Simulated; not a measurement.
# Ba: which structure is lowest

2 trial structures of Ba are relaxed, then compared.

Program: an electronic-structure code. Level of theory: DFT PBEsol, scalar-relativistic, plane waves, PAW. These are calculated values, not measurements.

### Step 1. The starting structure

Symmetry: Cmce, No. 64, orthorhombic system. Conventional cell: a = 5.060 Å, b = 16.051 Å, c = 6.696 Å, α = 90.00°, β = 90.00°, γ = 90.00°. Ba (site symmetry m) is surrounded by 3 Ba at 3.32 to 3.37 Å.

Coordinates:

```
CELL_PARAMETERS angstrom
2.52995 -8.02551 0.00000
2.52995 8.02551 0.00000
0.00000 0.00000 6.69557
ATOMIC_POSITIONS crystal
Ba 0.09800 0.90200 0.91000
Ba 0.59800 0.40200 0.59000
Ba 0.90200 0.09800 0.09000
Ba 0.40200 0.59800 0.41000
```

This is candidate A: black phosphorus type (Cmce, No. 64).

### Step 2. Probe: one point at the start (candidate A)

File input.yaml:

```yaml
crystal:
  lattice:
    - [2.5299473829, -8.025512846, 0.0]
    - [2.5299473829, 8.025512846, 0.0]
    - [0.0, 0.0, 6.6955707173]
  atoms:
    - { symbol: Ba, position: [0.098, 0.902, 0.91] }
    - { symbol: Ba, position: [0.598, 0.402, 0.59] }
    - { symbol: Ba, position: [0.902, 0.098, 0.09] }
    - { symbol: Ba, position: [0.402, 0.598, 0.41] }
basis:
  ecutwfc: 420
kpoints:
  mp_grid: { grid: [4, 4, 4] }
hamiltonian:
  xc: pbesol
scf:
  occupations: { method: gaussian, width: 0.1 }
  lower_state_search: "off"
output:
  forces: true
  stress: true
  eigenvalues: true
```

The program printed (excerpt; [...] marks lines left out):

```text
Warning: RAYON_NUM_THREADS=1 ignored (pool sized by the plan → 1); use --threads N
[...]
Pseudopotentials: kind: paw
Pseudopotential: Ba, paw, valence charge 10, recommended cutoff 420 eV (normal), Ba.paw
Functional definition: PBEsol
[...]
Crystal: 4 atoms, lattice volume = 271.895 Å³
Basis set: ecut = 420 eV, 5317 PW (Γ), exchange–correlation on 120×120×90 points (8 copies of the dense FFT grid, shifted against one another)
Bands: 24, of which v1, the nominal top of the filled ones, is band 20 counted from 1 (19 counted from 0)
Symmetry: 8 space group operations
Space group: Cmce (ITA 64), of the structure as read, at distance tolerance 6.5e-5 Å
k-points: 21 of 64
[...]
SCF converged after 7 iterations
Free energy (F): -23447.174315 eV
[...]
E sigma→0 (E₀):  -23447.142899 eV
Entropy (-TS):   -0.062831 eV (-15.708 meV/atom)
Fermi energy:    4.757189 eV
[...]
--- Forces (eV/Å), atoms counted from 1 ---
  atom   1  Ba     0.00000000    -0.60321519     1.05867726
  atom   2  Ba     0.00000000    -0.60321519    -1.05867726
  atom   3  Ba    -0.00000000     0.60321519    -1.05867726
  atom   4  Ba    -0.00000000     0.60321519     1.05867726
[...]
--- Stress (GPa, compression-positive) ---
       -0.580072       0.000000      -0.000000
        0.000000      -0.698072      -0.000000
       -0.000000      -0.000000      -0.891781
  P = ⅓ Tr σ = -0.7233 GPa (-7.233 kbar)
--- Band table (eV; the first three rows and the last of 21) ---
[... band rows left out ...]
[...]
```

Run time: 6.5 s. Hardware: 1 thread of an x86-64 CPU, shared host; peak memory 0.65 GiB.

Read-out: pressure -0.7 GPa, largest force 1.22 eV/Å, gap on this mesh none (metal). Stress or forces are large, so a loose relaxation on a coarse mesh comes first.

(Continued in part 2 of 4.)
